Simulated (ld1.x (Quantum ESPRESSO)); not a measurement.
# Holmium: generating and testing a TM potential, part 2 of 2

Do these settings give a usable potential? It is generated, then checked for transferability, scattering, ghosts and hardness.

ld1.x (Quantum ESPRESSO) 7.5; PBE, scalar-relativistic. The steps go on from the part before.

## (3) Transferability test

The input, Ho.test.in:

```
 &input
   title='Ho', zed=67., rel=1, dft='PBE', iswitch=2,
   config='[Xe] 4f11 5d0 6s1.75 6p0.25'
 /
 &test
   file_pseudo='Ho.UPF', nconf=8,
   configts(1)='4f11 5s2 5p6 5d0 6s1.75 6p0.25',
   configts(2)='4f11 5s2 5p6 5d0 6s2 6p0',
   configts(3)='4f11 5s2 5p6 5d0 6s1 6p0',
   configts(4)='4f11 5s2 5p6 5d0 6s0 6p0',
   configts(5)='4f11 5s2 5p6 5d0 6s1 6p1',
   configts(6)='4f10 5s2 5p6 5d1 6s1 6p0',
   configts(7)='4f11 5s2 5p5 5d0 6s2 6p0',
   configts(8)='4f11 5s1 5p6 5d0 6s2 6p0'
 /
```

Launch:

```sh
$ ld1.x < Ho.test.in > Ho.test.out
```

Ho.test.out, the pseudopotential blocks, each with the warnings that came before it:

```text
     Warning: n=2, l=1 expected 0 nodes, found 1
     ---------------------- Testing the pseudopotential ----------------------

     Ho
     scalar relativistic calculation

     atomic number is 67.00   valence charge is 21.00
     dft =PBE   lsd =0 sic =0 latt =0  beta=0.20 tr2=1.0E-14
     mesh =1265 r(mesh) =  99.01857 xmin = -7.00 dx = 0.01250

     n l     nl             e AE (Ry)        e PS (Ry)    De AE-PS (Ry)
     4 3     4F   1(11.00)       -0.25913       -0.25913       -0.00000
     1 0     5S   1( 2.00)       -3.73168       -3.73168        0.00000
     2 1     5P   1( 6.00)       -1.93004       -1.93004        0.00000
     3 2     5D   1( 0.00)       -0.09675       -0.09675       -0.00000
     2 0     6S   1( 1.75)       -0.29487       -0.31978        0.02490  !
     3 1     6P   1( 0.25)       -0.09740       -0.09877        0.00137

     eps = 2.5E-15  iter = 27

     Etot =  -25232.655160 Ry,  -12616.327580 Ha, -343307.762781 eV
     Etotps =  -331.516784 Ry,    -165.758392 Ha,   -4510.515622 eV

     Ekin =     357.465834 Ry,     178.732917 Ha,    4863.570440 eV
     Encl =    -681.317063 Ry,    -340.658531 Ha,   -9269.790873 eV
     Ehrt =     318.952375 Ry,     159.476188 Ha,    4339.568136 eV
     Ecxc =     -32.774758 Ry,     -16.387379 Ha,    -445.923293 eV
     Epseu=    -293.843172 Ry,    -146.921586 Ha,   -3997.940031 eV

     ---------------------- End of pseudopotential test ----------------------

     ---------------------- Testing the pseudopotential ----------------------

     Ho
     scalar relativistic calculation

     atomic number is 67.00   valence charge is 21.00
     dft =PBE   lsd =0 sic =0 latt =0  beta=0.20 tr2=1.0E-14
     mesh =1265 r(mesh) =  99.01857 xmin = -7.00 dx = 0.01250

     n l     nl             e AE (Ry)        e PS (Ry)    De AE-PS (Ry)
     4 3     4F   1(11.00)       -0.23094       -0.22657       -0.00437
     1 0     5S   1( 2.00)       -3.70252       -3.69856       -0.00395
     2 1     5P   1( 6.00)       -1.90109       -1.89739       -0.00370
     3 2     5D   1( 0.00)       -0.07655       -0.07430       -0.00225
     2 0     6S   1( 2.00)       -0.27842       -0.30072        0.02231  !
     3 1     6P   1( 0.00)       -0.08425       -0.08409       -0.00016

     eps = 6.3E-15  iter = 29

     Etot =  -25232.704068 Ry,  -12616.352034 Ha, -343308.428208 eV
     Etotps =  -331.571447 Ry,    -165.785724 Ha,   -4511.259360 eV
     dEtot_ae =      -0.048908 Ry
     dEtot_ps =      -0.054664 Ry,   Delta E=       0.005756 Ry

     Ekin =     357.291239 Ry,     178.645619 Ha,    4861.194947 eV
     Encl =    -682.003737 Ry,    -341.001869 Ha,   -9279.133558 eV
     Ehrt =     319.619468 Ry,     159.809734 Ha,    4348.644395 eV
     Ecxc =     -32.802429 Ry,     -16.401215 Ha,    -446.299789 eV
     Epseu=    -293.675987 Ry,    -146.837993 Ha,   -3995.665357 eV

     ---------------------- End of pseudopotential test ----------------------

     ---------------------- Testing the pseudopotential ----------------------

     Ho
     scalar relativistic calculation

     atomic number is 67.00   valence charge is 21.00
     dft =PBE   lsd =0 sic =0 latt =0  beta=0.20 tr2=1.0E-14
     mesh =1265 r(mesh) =  99.01857 xmin = -7.00 dx = 0.01250

     n l     nl             e AE (Ry)        e PS (Ry)    De AE-PS (Ry)
     4 3     4F   1(11.00)       -0.70925       -0.72746        0.01821  !
     1 0     5S   1( 2.00)       -4.18590       -4.20306        0.01716  !
     2 1     5P   1( 6.00)       -2.38334       -2.39983        0.01649  !
     3 2     5D   1( 0.00)       -0.49731       -0.50861        0.01131  !
     2 0     6S   1( 1.00)       -0.65789       -0.69954        0.04166  !
     3 1     6P   1( 0.00)       -0.40079       -0.40895        0.00816  !

     eps = 7.5E-15  iter = 17

     Etot =  -25232.240386 Ry,  -12616.120193 Ha, -343302.119494 eV
     Etotps =  -331.076182 Ry,    -165.538091 Ha,   -4504.520931 eV
     dEtot_ae =       0.414774 Ry
     dEtot_ps =       0.440602 Ry,   Delta E=      -0.025828 Ry

     Ekin =     357.973872 Ry,     178.986936 Ha,    4870.482650 eV
     Encl =    -671.408578 Ry,    -335.704289 Ha,   -9134.979079 eV
     Ehrt =     309.398397 Ry,     154.699198 Ha,    4209.579641 eV
     Ecxc =     -32.500532 Ry,     -16.250266 Ha,    -442.192271 eV
     Epseu=    -294.539340 Ry,    -147.269670 Ha,   -4007.411872 eV

     ---------------------- End of pseudopotential test ----------------------

     ---------------------- Testing the pseudopotential ----------------------

     Ho
     scalar relativistic calculation

     atomic number is 67.00   valence charge is 21.00
     dft =PBE   lsd =0 sic =0 latt =0  beta=0.20 tr2=1.0E-14
     mesh =1265 r(mesh) =  99.01857 xmin = -7.00 dx = 0.01250

     n l     nl             e AE (Ry)        e PS (Ry)    De AE-PS (Ry)
     4 3     4F   1(11.00)       -1.26996       -1.32086        0.05089  !
     1 0     5S   1( 2.00)       -4.75287       -4.79851        0.04564  !
     2 1     5P   1( 6.00)       -2.94598       -2.98874        0.04276  !
     3 2     5D   1( 0.00)       -0.99377       -1.02500        0.03123  !
     2 0     6S   1( 0.00)       -1.08035       -1.15012        0.06977  !
     3 1     6P   1( 0.00)       -0.75086       -0.77328        0.02242  !

     eps = 5.8E-15  iter = 20

     Etot =  -25231.372311 Ry,  -12615.686156 Ha, -343290.308738 eV
     Etotps =  -330.153208 Ry,    -165.076604 Ha,   -4491.963231 eV
     dEtot_ae =       1.282849 Ry
     dEtot_ps =       1.363576 Ry,   Delta E=      -0.080727 Ry

     Ekin =     358.991353 Ry,     179.495676 Ha,    4884.326179 eV
     Encl =    -658.861319 Ry,    -329.430660 Ha,   -8964.264921 eV
     Ehrt =     297.829979 Ry,     148.914989 Ha,    4052.183293 eV
     Ecxc =     -32.169349 Ry,     -16.084675 Ha,    -437.686293 eV
     Epseu=    -295.943871 Ry,    -147.971935 Ha,   -4026.521489 eV

     ---------------------- End of pseudopotential test ----------------------

     ---------------------- Testing the pseudopotential ----------------------

     Ho
     scalar relativistic calculation

     atomic number is 67.00   valence charge is 21.00
     dft =PBE   lsd =0 sic =0 latt =0  beta=0.20 tr2=1.0E-14
     mesh =1265 r(mesh) =  99.01857 xmin = -7.00 dx = 0.01250

     n l     nl             e AE (Ry)        e PS (Ry)    De AE-PS (Ry)
     4 3     4F   1(11.00)       -0.33896       -0.35248        0.01352  !
     1 0     5S   1( 2.00)       -3.81440       -3.82641        0.01201  !
     2 1     5P   1( 6.00)       -2.01191       -2.02294        0.01103  !
     3 2     5D   1( 0.00)       -0.15349       -0.16012        0.00664  !
     2 0     6S   1( 1.00)       -0.33915       -0.37137        0.03222  !
     3 1     6P   1( 1.00)       -0.13161       -0.13669        0.00508  !

     eps = 9.1E-16  iter = 29

     Etot =  -25232.503211 Ry,  -12616.251605 Ha, -343305.695409 eV
     Etotps =  -331.345736 Ry,    -165.672868 Ha,   -4508.188406 eV
     dEtot_ae =       0.151949 Ry
     dEtot_ps =       0.171047 Ry,   Delta E=      -0.019098 Ry

     Ekin =     358.028525 Ry,     179.014262 Ha,    4871.226235 eV
     Encl =    -679.353908 Ry,    -339.676954 Ha,   -9243.080796 eV
     Ehrt =     317.060827 Ry,     158.530413 Ha,    4313.832311 eV
     Ecxc =     -32.703174 Ry,     -16.351587 Ha,    -444.949346 eV
     Epseu=    -294.378006 Ry,    -147.189003 Ha,   -4005.216809 eV

     ---------------------- End of pseudopotential test ----------------------

     Warning: n=4, l=3 expected 0 nodes, found 1
     ---------------------- Testing the pseudopotential ----------------------

     Ho
     scalar relativistic calculation

     atomic number is 67.00   valence charge is 21.00
     dft =PBE   lsd =0 sic =0 latt =0  beta=0.20 tr2=1.0E-14
     mesh =1265 r(mesh) =  99.01857 xmin = -7.00 dx = 0.01250

     n l     nl             e AE (Ry)        e PS (Ry)    De AE-PS (Ry)
     4 3     4F   1(10.00)       -1.16614       -1.17433        0.00818  !
     1 0     5S   1( 2.00)       -4.47787       -4.49664        0.01877  !
     2 1     5P   1( 6.00)       -2.61986       -2.63475        0.01489  !
     3 2     5D   1( 1.00)       -0.60243       -0.60589        0.00346
     2 0     6S   1( 1.00)       -0.71046       -0.76618        0.05573  !
     3 1     6P   1( 0.00)       -0.43038       -0.43887        0.00850  !

     eps = 7.5E-15  iter = 21

     Etot =  -25231.855500 Ry,  -12615.927750 Ha, -343296.882852 eV
     Etotps =  -330.688319 Ry,    -165.344159 Ha,   -4499.243784 eV
     dEtot_ae =       0.799660 Ry
     dEtot_ps =       0.828465 Ry,   Delta E=      -0.028805 Ry

     Ekin =     344.256952 Ry,     172.128476 Ha,    4683.854441 eV
     Encl =    -664.096727 Ry,    -332.048364 Ha,   -9035.496277 eV
     Ehrt =     302.386350 Ry,     151.193175 Ha,    4114.175885 eV
     Ecxc =     -31.796090 Ry,     -15.898045 Ha,    -432.607844 eV
     Epseu=    -281.438803 Ry,    -140.719402 Ha,   -3829.169988 eV

     ---------------------- End of pseudopotential test ----------------------

     ---------------------- Testing the pseudopotential ----------------------

     Ho
     scalar relativistic calculation

     atomic number is 67.00   valence charge is 21.00
     dft =PBE   lsd =0 sic =0 latt =0  beta=0.20 tr2=1.0E-14
     mesh =1265 r(mesh) =  99.01857 xmin = -7.00 dx = 0.01250

     n l     nl             e AE (Ry)        e PS (Ry)    De AE-PS (Ry)
     4 3     4F   1(11.00)       -1.08373       -1.06770       -0.01603  !
     1 0     5S   1( 2.00)       -4.55325       -4.53663       -0.01661  !
     2 1     5P   1( 5.00)       -2.71408       -2.70352       -0.01057  !
     3 2     5D   1( 0.00)       -0.69460       -0.68919       -0.00541  !
     2 0     6S   1( 2.00)       -0.77391       -0.81573        0.04182  !
     3 1     6P   1( 0.00)       -0.47336       -0.47517        0.00181

     eps = 9.7E-15  iter = 15

     Etot =  -25230.409797 Ry,  -12615.204898 Ha, -343277.213061 eV
     Etotps =  -329.281415 Ry,    -164.640707 Ha,   -4480.101882 eV
     dEtot_ae =       2.245363 Ry
     dEtot_ps =       2.235369 Ry,   Delta E=       0.009994 Ry

     Ekin =     361.209669 Ry,     180.604835 Ha,    4914.507909 eV
     Encl =    -662.876615 Ry,    -331.438307 Ha,   -9018.895799 eV
     Ehrt =     302.992237 Ry,     151.496118 Ha,    4122.419392 eV
     Ecxc =     -32.037485 Ry,     -16.018742 Ha,    -435.892185 eV
     Epseu=    -298.569221 Ry,    -149.284611 Ha,   -4062.241200 eV

     ---------------------- End of pseudopotential test ----------------------

     ---------------------- Testing the pseudopotential ----------------------

     Ho
     scalar relativistic calculation

     atomic number is 67.00   valence charge is 21.00
     dft =PBE   lsd =0 sic =0 latt =0  beta=0.20 tr2=1.0E-14
     mesh =1265 r(mesh) =  99.01857 xmin = -7.00 dx = 0.01250

     n l     nl             e AE (Ry)        e PS (Ry)    De AE-PS (Ry)
     4 3     4F   1(11.00)       -1.15344       -1.13492       -0.01852  !
     1 0     5S   1( 1.00)       -4.60459       -4.58062       -0.02397  !
     2 1     5P   1( 6.00)       -2.75499       -2.73824       -0.01675  !
     3 2     5D   1( 0.00)       -0.71060       -0.70133       -0.00926  !
     2 0     6S   1( 2.00)       -0.77712       -0.82050        0.04339  !
     3 1     6P   1( 0.00)       -0.47426       -0.47522        0.00097

     eps = 7.1E-16  iter = 21

     Etot =  -25228.566064 Ry,  -12614.283032 Ha, -343252.127799 eV
     Etotps =  -327.443687 Ry,    -163.721844 Ha,   -4455.098324 eV
     dEtot_ae =       4.089096 Ry
     dEtot_ps =       4.073096 Ry,   Delta E=       0.016000 Ry

     Ekin =     364.869937 Ry,     182.434968 Ha,    4964.308387 eV
     Encl =    -661.509300 Ry,    -330.754650 Ha,   -9000.292529 eV
     Ehrt =     301.958457 Ry,     150.979228 Ha,    4108.354101 eV
     Ecxc =     -31.952099 Ry,     -15.976049 Ha,    -434.730452 eV
     Epseu=    -300.810682 Ry,    -150.405341 Ha,   -4092.737832 eV

     ---------------------- End of pseudopotential test ----------------------
```

Energies count from the reference configuration 4f11 5s2 5p6 5d0 6s1.75 6p0.25; the error is all-electron less pseudo. A star marks tests that logged a warning.

```csv
valence configuration,charge,ΔE all-electron (eV),error AE − PS (meV)
4f11 5s2 5p6 5d0 6s2 6p0,0,-0.665,+78
4f11 5s2 5p6 5d0 6s1 6p0,+1,5.643,-351
4f11 5s2 5p6 5d0 6s0 6p0,+2,17.454,-1098
4f11 5s2 5p6 5d0 6s1 6p1,0,2.067,-260
4f10 5s2 5p6 5d1 6s1 6p0 *,+1,10.880,-392
4f11 5s2 5p5 5d0 6s2 6p0,+1,30.550,+136
4f11 5s1 5p6 5d0 6s2 6p0,+1,55.635,+218
```

## (4) Scattering by logarithmic derivatives

Taken from the files of the generation run. The phase is arctan(r·u′/u) with u = r·R, unwrapped, with energies in Ry. A pole is an energy at which the radial function vanishes at the test radius. The pseudo phase is shifted by a multiple of π to meet the all-electron one at the reference energy. Levels narrower than the energy grid can be missing from the poles. The last column is the largest difference on the grid between −1 and +1 Ry.

| channel | radius (bohr) | reference (Ry) | poles AE | poles PS | window around the reference with phases within 0.05 rad (Ry) | largest difference near zero (rad) |
| --- | --- | --- | --- | --- | --- | --- |
| s | 2.69 | -3.73 | -3.65, 3.34 | -3.65, 2.43 | below -0.7 | 0.447 |
| p | 2.69 | -1.93 | -1.69, 4.94 | -1.69, 4.79 | below 0.8 | 0.040 |
| d | 2.69 | -0.10 | 1.00 | 1.00 | below 3.4 | 0.001 |
| f | 2.69 | -0.26 | -0.22, 4.23 | -0.22, 4.33 | the whole range | 0.002 |

Phases (rad) along the scan:

```
E (Ry)    s AE    s PS    d AE    d PS
 -6.00   1.398   1.398   1.416   1.416
 -5.48   1.385   1.385   1.409   1.409
 -4.96   1.367   1.367   1.400   1.400
 -4.44   1.334   1.333   1.390   1.390
 -3.92   1.109   1.108   1.377   1.377
 -3.40  -1.712  -1.712   1.361   1.361
 -2.88  -1.778  -1.780   1.341   1.340
 -2.36  -1.821  -1.824   1.312   1.312
 -1.84  -1.870  -1.876   1.269   1.269
 -1.32  -1.941  -1.955   1.195   1.195
 -0.80  -2.066  -2.105   1.025   1.024
 -0.28  -2.341  -2.490   0.309   0.308
  0.24  -3.100  -3.547  -1.160  -1.160
  0.76  -4.023  -4.273  -1.501  -1.501
  1.28  -4.384  -4.515  -1.630  -1.631
  1.80  -4.536  -4.629  -1.719  -1.721
  2.32  -4.618  -4.700  -1.813  -1.817
  2.84  -4.673  -4.756  -1.958  -1.969
  3.36  -4.714  -4.810  -2.290  -2.333
  3.88  -4.749  -4.875  -3.289  -3.405
  4.40  -4.782  -4.978  -4.144  -4.190
  4.92  -4.816  -5.214  -4.416  -4.436
```

## (5) Cutoff and ghost test in a Bessel basis

This step uses the generator's waves and projectors in a separate script. Basis: spherical Bessel functions vanishing at 20 bohr, q² up to the cutoff; potential fixed at the reference.

All-electron valence levels (Ry): 5p -1.9300, 6p -0.0974, 5d -0.0968, 4f -0.2591, 5s -3.7317, 6s -0.2949. The lowest levels of each channel (Ry) by cutoff; the last column sums, over occupied levels, occupation times the distance from the level at 400 Ry. A positive value at high cutoff is not a bound level.

```
cutoff (Ry)     p #1     p #2     d #1     f #1     s #1     s #2  Σ f·Δε (mRy)
          8  -1.7670  -0.0877  -0.0577   0.0831  -3.5317  -0.3068        5167.8
         25  -1.9298  -0.0984  -0.0967   0.0831  -3.7200  -0.3180        3791.7
         50  -1.9300  -0.0987  -0.0967   0.0831  -3.7304  -0.3195        3766.8
        100  -1.9300  -0.0987  -0.0968   0.0830  -3.7317  -0.3198        3763.6
        180  -1.9300  -0.0987  -0.0968  -0.2224  -3.7317  -0.3198         403.9
        260  -1.9300  -0.0987  -0.0968  -0.2586  -3.7317  -0.3198           5.4
        400  -1.9300  -0.0987  -0.0968  -0.2591  -3.7317  -0.3198           0.0
```

The sum stays within 10 mRy from 260 Ry and within 1 mRy only somewhere over 300 Ry. The sum leaves out empty levels, which can need more. Ghost test: no level below the all-electron spectrum of its channel (p, d, f, s tested).

## (6) Summary of results

The summary covers parts 1 to 2.

| quantity | value |
| --- | --- |
| cutoffs for 10 and 1 mRy, occupied levels | 260 Ry and over 300 Ry |
| bound ghosts | none found |
| largest miss of a reference level | 339 meV (6s) |
| largest test error (AE − PS) | -1098 meV, for 4f11 5s2 5p6 5d0 6s0 6p0 |
| largest phase difference near zero energy, channels read | 0.447 rad |

**Reading.** Already in the reference configuration the 6s level is off by 339 meV; it has no partial wave or projector of its own. The worst unpolarised test, 4f11 5s2 5p6 5d0 6s0 6p0, is off by 1098 meV on 17.5 eV; by total energies transferability rates as poor. By its cutoff, 260 Ry for the looser tolerance, it is very hard. The tighter tolerance needs over 300 Ry, and converged work needs a cutoff nearer that. The slowest occupied level is 4f: taken alone it needs 230 Ry to come within 1 mRy, against 55 Ry for 5s. The Bessel-basis test finds no level below the valence levels. Of the channels read, s scatters worst near zero energy, by up to 0.45 rad. These are tests on the free atom; a crystal test is still owed.

Run time: the run behind this took 3.4 s (wall time) on one thread (processor not recorded).
